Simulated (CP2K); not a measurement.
# GaBH3ClO (SMILES O[B](Cl)[GaH2]) at BLYP-D3(BJ)/DZVP-MOLOPT-SR-GTH (core potential)

Aim: the vertical ionisation energy of GaBH3ClO at BLYP-D3(BJ)/DZVP-MOLOPT-SR-GTH (core potential), from 2 runs. 

The calculation is run with CP2K 2026.2.

### 1 The structure to begin with

The species is GaBH3ClO (7 atoms), meant as a singlet with charge 0. As SMILES, `O[B](Cl)[GaH2]`. The coordinates come from a PBE0-D4/def2-TZVP relaxation. This is one conformer, not always the lowest.

Bond lengths: O1–B2 1.344 Å, B2–Cl3 1.789 Å, B2–Ga4 2.095 Å, O1–H5 0.965 Å, Ga4–H6 1.572 Å, Ga4–H7 1.572 Å. Angles: O1–B2–Cl3 118.4°, O1–B2–Ga4 123.4°, Cl3–B2–Ga4 118.3°, B2–O1–H5 114.1°, B2–Ga4–H6 121.3°, B2–Ga4–H7 121.3°, H6–Ga4–H7 117.4°.

### 2 The energy at BLYP-D3(BJ)/DZVP-MOLOPT-SR-GTH (core potential)

Input file molecule.inp:

```
&GLOBAL
   PROJECT_NAME molecule
   RUN_TYPE ENERGY
   PRINT_LEVEL MEDIUM
&END GLOBAL

&FORCE_EVAL
   METHOD QS
   &DFT
      BASIS_SET_FILE_NAME BASIS_MOLOPT
      POTENTIAL_FILE_NAME GTH_POTENTIALS
      &QS
         METHOD GPW
         EPS_DEFAULT 1.0E-10
      &END QS
      ! real-space grids
      &MGRID
         CUTOFF 400
         REL_CUTOFF 50
         NGRIDS 4
      &END MGRID
      ! cluster boundary conditions
      &POISSON
         PERIODIC NONE
         POISSON_SOLVER MULTIPOLE
      &END POISSON
      ! self-consistent field
      &SCF
         SCF_GUESS ATOMIC
         EPS_SCF 1.0E-06
         MAX_SCF 80
         ADDED_MOS 3
         &DIAGONALIZATION
            ALGORITHM STANDARD
         &END DIAGONALIZATION
         &MIXING
            METHOD BROYDEN_MIXING
            ALPHA 0.3
            NBUFFER 8
         &END MIXING
      &END SCF
      &XC
         &XC_FUNCTIONAL BLYP
         &END XC_FUNCTIONAL
         &VDW_POTENTIAL
            POTENTIAL_TYPE PAIR_POTENTIAL
            &PAIR_POTENTIAL
               TYPE DFTD3(BJ)
               PARAMETER_FILE_NAME dftd3.dat
               REFERENCE_FUNCTIONAL BLYP
               R_CUTOFF 15
            &END PAIR_POTENTIAL
         &END VDW_POTENTIAL
      &END XC
      &PRINT
         &MOMENTS
            PERIODIC F
            REFERENCE COM
            MAX_MOMENT 1
         &END MOMENTS
         &MO ON
            ENERGIES T
            OCCUPATION_NUMBERS T
            NDIGITS 6
            &EACH
               QS_SCF 0
            &END EACH
            ADD_LAST NUMERIC
         &END MO
         &HIRSHFELD OFF
         &END HIRSHFELD
      &END PRINT
   &END DFT
   &SUBSYS
      &CELL
         ABC 9.2 11.4 9.1
         PERIODIC NONE
      &END CELL
      &COORD
         SCALED T
         O    0.38271196   0.39050877   0.61610989
         B    0.47114674   0.44000000   0.51619780
         Cl   0.57233152   0.34602632   0.39659341
         Ga   0.49661413   0.62167544   0.49326374
         H    0.38212500   0.30584211   0.61378022
         H    0.39947283   0.69415789   0.38389011
         H    0.61787500   0.69007018   0.57978022
      &END COORD
      &KIND O
         BASIS_SET DZVP-MOLOPT-SR-GTH-q6
         POTENTIAL GTH-BLYP-q6
      &END KIND
      &KIND B
         BASIS_SET DZVP-MOLOPT-SR-GTH-q3
         POTENTIAL GTH-BLYP-q3
      &END KIND
      &KIND Cl
         BASIS_SET DZVP-MOLOPT-SR-GTH-q7
         POTENTIAL GTH-BLYP-q7
      &END KIND
      &KIND Ga
         BASIS_SET DZVP-MOLOPT-SR-GTH-q13
         POTENTIAL GTH-BLYP-q13
      &END KIND
      &KIND H
         BASIS_SET DZVP-MOLOPT-SR-GTH-q1
         POTENTIAL GTH-BLYP-q1
      &END KIND
   &END SUBSYS
&END FORCE_EVAL
```

Started as:

```bash
$ OMP_NUM_THREADS=1 cp2k.psmp -i molecule.inp > molecule.out 2>&1
```

The log of the run:

```text
CP2K| version string:                                       CP2K version 2026.2
[...]
 GLOBAL| Method name                                                        CP2K
[...]
 GLOBAL| Run type                                                         ENERGY
[...]
 DFT| Spin restricted Kohn-Sham (RKS) calculation                            RKS
 DFT| Multiplicity                                                             1
[...]
 DFT| Charge                                                                   0
[...]
 FUNCTIONAL| BECKE88:
 FUNCTIONAL| LYP:
[...]
 QS| Method:                                                                 GPW
[...]
 QS| Density cutoff [a.u.]:                                                200.0
[...]
 QS| Relative density cutoff [a.u.]:                                        25.0
[...]
                             - Atoms:                                          7
[...]
                             - Spherical basis functions:                     79
[...]
 Number of electrons:                                                         32
[...]
     1 NoMix/Diag. 0.30E+00    0.8     1.00900079      -109.5753729808 -1.10E+02
[...]
    21 Broy./Diag. 0.30E+00    1.1     0.00000052      -109.9853948920  2.08E-06
  *** SCF run converged in    21 steps ***
[...]
  Overlap energy of the core charge distribution:               0.00000171877348
  Self energy of the core charge distribution:               -182.94562314417627
  Core Hamiltonian energy:                                     52.54366064350707
  Hartree energy:                                              39.05400239117379
  Exchange-correlation energy:                                -18.62664482551052
  Dispersion energy:                                           -0.01079167573793
  Total energy:                                              -109.98539489197037
[...]
                     Mulliken Population Analysis
 #  Atom  Element  Kind  Atomic population                           Net charge
       1     O        1          6.160578                             -0.160578
       2     B        2          2.854951                              0.145049
       3     Cl       3          7.137013                             -0.137013
       4     Ga       4         13.170072                             -0.170072
       5     H        5          0.845467                              0.154533
       6     H        5          0.915875                              0.084125
       7     H        5          0.916044                              0.083956
 # Total charge                             32.000000                  0.000000
[...]
  Dipole moment [Debye]
    X= -0.4636044E+00 Y= -0.1230867E+01 Z=  0.4916814E+00  Total=      1.4041766
 ENERGY| Total FORCE_EVAL ( QS ) energy [hartree]           -109.985394891970373
[...]
```

It took 24 s on 1 thread of Arm Neoverse V2, shared host; peak memory 1.5 GiB.

### 3 The doublet cation

Input file molecule.xyz:

```xyz
7

O     -0.845500    -1.229100     0.927100
B     -0.031900    -0.664900     0.017900
Cl     0.899000    -1.736200    -1.070500
Ga     0.202400     1.406200    -0.190800
H     -0.850900    -2.194300     0.905900
H     -0.691300     2.232500    -1.186100
H      1.318000     2.185900     0.596500
```

Input file molecule.inp:

```
&GLOBAL
    PROJECT molecule
    RUN_TYPE ENERGY
    PRINT_LEVEL MEDIUM
&END GLOBAL

&FORCE_EVAL
    METHOD QUICKSTEP
    &DFT
        BASIS_SET_FILE_NAME BASIS_MOLOPT
        POTENTIAL_FILE_NAME GTH_POTENTIALS
        CHARGE 1
        MULTIPLICITY 2
        UKS T
        &QS
            METHOD GPW
            EPS_DEFAULT 1.0E-10
        &END QS
        &MGRID
            CUTOFF 400
            REL_CUTOFF 50
            NGRIDS 4
        &END MGRID
        &POISSON
            PERIODIC NONE
            POISSON_SOLVER MULTIPOLE
        &END POISSON
        &SCF
            SCF_GUESS ATOMIC
            EPS_SCF 1.0E-05
            MAX_SCF 40
            &OT
                MINIMIZER DIIS
                PRECONDITIONER FULL_ALL
            &END OT
            &OUTER_SCF
                EPS_SCF 1.0E-05
                MAX_SCF 2
            &END OUTER_SCF
        &END SCF
        &XC
            &XC_FUNCTIONAL BLYP
            &END XC_FUNCTIONAL
            &VDW_POTENTIAL
                POTENTIAL_TYPE PAIR_POTENTIAL
                &PAIR_POTENTIAL
                    TYPE DFTD3(BJ)
                    PARAMETER_FILE_NAME dftd3.dat
                    REFERENCE_FUNCTIONAL BLYP
                    R_CUTOFF 15
                &END PAIR_POTENTIAL
            &END VDW_POTENTIAL
        &END XC
        &PRINT
            &MOMENTS
                PERIODIC F
                REFERENCE COM
                MAX_MOMENT 1
            &END MOMENTS
            &MO_CUBES
                NLUMO 2
                NHOMO -1
                WRITE_CUBE F
            &END MO_CUBES
            &HIRSHFELD OFF
            &END HIRSHFELD
        &END PRINT
    &END DFT
    &SUBSYS
        &CELL
            ABC 9.2 11.4 9.1
            PERIODIC NONE
        &END CELL
        &TOPOLOGY
            COORD_FILE_NAME molecule.xyz
            COORD_FILE_FORMAT XYZ
            &CENTER_COORDINATES
            &END CENTER_COORDINATES
        &END TOPOLOGY
        &KIND O
            BASIS_SET DZVP-MOLOPT-SR-GTH-q6
            POTENTIAL GTH-BLYP-q6
        &END KIND
        &KIND B
            BASIS_SET DZVP-MOLOPT-SR-GTH-q3
            POTENTIAL GTH-BLYP-q3
        &END KIND
        &KIND Cl
            BASIS_SET DZVP-MOLOPT-SR-GTH-q7
            POTENTIAL GTH-BLYP-q7
        &END KIND
        &KIND Ga
            BASIS_SET DZVP-MOLOPT-SR-GTH-q13
            POTENTIAL GTH-BLYP-q13
        &END KIND
        &KIND H
            BASIS_SET DZVP-MOLOPT-SR-GTH-q1
            POTENTIAL GTH-BLYP-q1
        &END KIND
    &END SUBSYS
&END FORCE_EVAL
```

Started as:

```bash
$ OMP_NUM_THREADS=1 cp2k.psmp -i molecule.inp -o molecule.out
```

The log of the run:

```text
CP2K| version string:                                       CP2K version 2026.2
[...]
 GLOBAL| Method name                                                        CP2K
[...]
 GLOBAL| Run type                                                         ENERGY
[...]
 DFT| Spin unrestricted (spin-polarized) Kohn-Sham calculation               UKS
 DFT| Multiplicity                                                             2
[...]
 DFT| Charge                                                                   1
[...]
 FUNCTIONAL| BECKE88:
 FUNCTIONAL| LYP:
[...]
 QS| Method:                                                                 GPW
[...]
 QS| Density cutoff [a.u.]:                                                200.0
[...]
 QS| Relative density cutoff [a.u.]:                                        25.0
[...]
                             - Atoms:                                          7
[...]
                             - Spherical basis functions:                     79
[...]
 Number of electrons:                                                         16
[...]
     1 OT DIIS     0.15E+00    1.6     0.13127838      -106.3512777930 -1.06E+02
[...]
    28 OT DIIS     0.15E+00    1.8     0.00000996      -109.6451797791 -2.08E-07
  *** SCF run converged in    28 steps ***
[...]
  Overlap energy of the core charge distribution:               0.00000171877350
  Self energy of the core charge distribution:               -182.94562314417627
  Core Hamiltonian energy:                                     52.20591462766293
  Hartree energy:                                              39.41673991251343
  Exchange-correlation energy:                                -18.31142121817802
  Dispersion energy:                                           -0.01079167565280
  Total energy:                                              -109.64517977905722
[...]
                     Mulliken Population Analysis
 #  Atom  Element  Kind  Atomic population (alpha,beta) Net charge  Spin moment
       1     O        1         3.050101     3.045399    -0.095500     0.004702
       2     B        2         1.567910     1.217288     0.214802     0.350622
       3     Cl       3         3.562987     3.320412     0.116600     0.242575
       4     Ga       4         6.452787     6.238454     0.308760     0.214333
       5     H        5         0.409854     0.388206     0.201940     0.021647
       6     H        5         0.477653     0.395803     0.126544     0.081850
       7     H        5         0.478708     0.394438     0.126854     0.084270
 # Total charge and spin       16.000000    15.000000     1.000000     1.000000
[...]
  Dipole moment [Debye]
    X= -0.3537145E+00 Y= -0.6627084E+00 Z=  0.3922671E+00  Total=      0.8474490
[...]
 HOMO - LUMO gap [eV] :    0.583450
 ENERGY| Total FORCE_EVAL ( QS ) energy [hartree]           -109.645179779057216
[...]
```

Run time: 54 s. Hardware: 1 thread of Arm Neoverse V2, shared host; peak memory 1.1 GiB.

### 4 What came out

Level: BLYP-D3(BJ)/DZVP-MOLOPT-SR-GTH (core potential).

| quantity | value |
| --- | --- |
| singlet GaBH3ClO: total energy | -109.98539 Eh |
| singlet GaBH3ClO: dipole moment | 1.40 D |
| singlet GaBH3ClO: HOMO energy | -6.22 eV |
| singlet GaBH3ClO: LUMO energy | -2.33 eV |
| singlet GaBH3ClO: HOMO–LUMO gap | 3.89 eV |
| singlet GaBH3ClO: dispersion energy | -28.33 kJ/mol |
| doublet cation: total energy | -109.64518 Eh |
| doublet cation: HOMO energy (highest over α and β) | -12.84 eV |
| doublet cation: LUMO energy (lowest over α and β) | -12.26 eV |
| doublet cation: dispersion energy | -28.33 kJ/mol |
| doublet cation: ⟨S²⟩ | 0.753 |
| vertical ionisation energy (to the doublet cation) | 9.258 eV |

**Reading.** The vertical ionisation energy comes to 9.26 eV (893 kJ/mol). −ε(HOMO) before ionisation, 6.22 eV, is 3.04 eV below this ionisation energy.
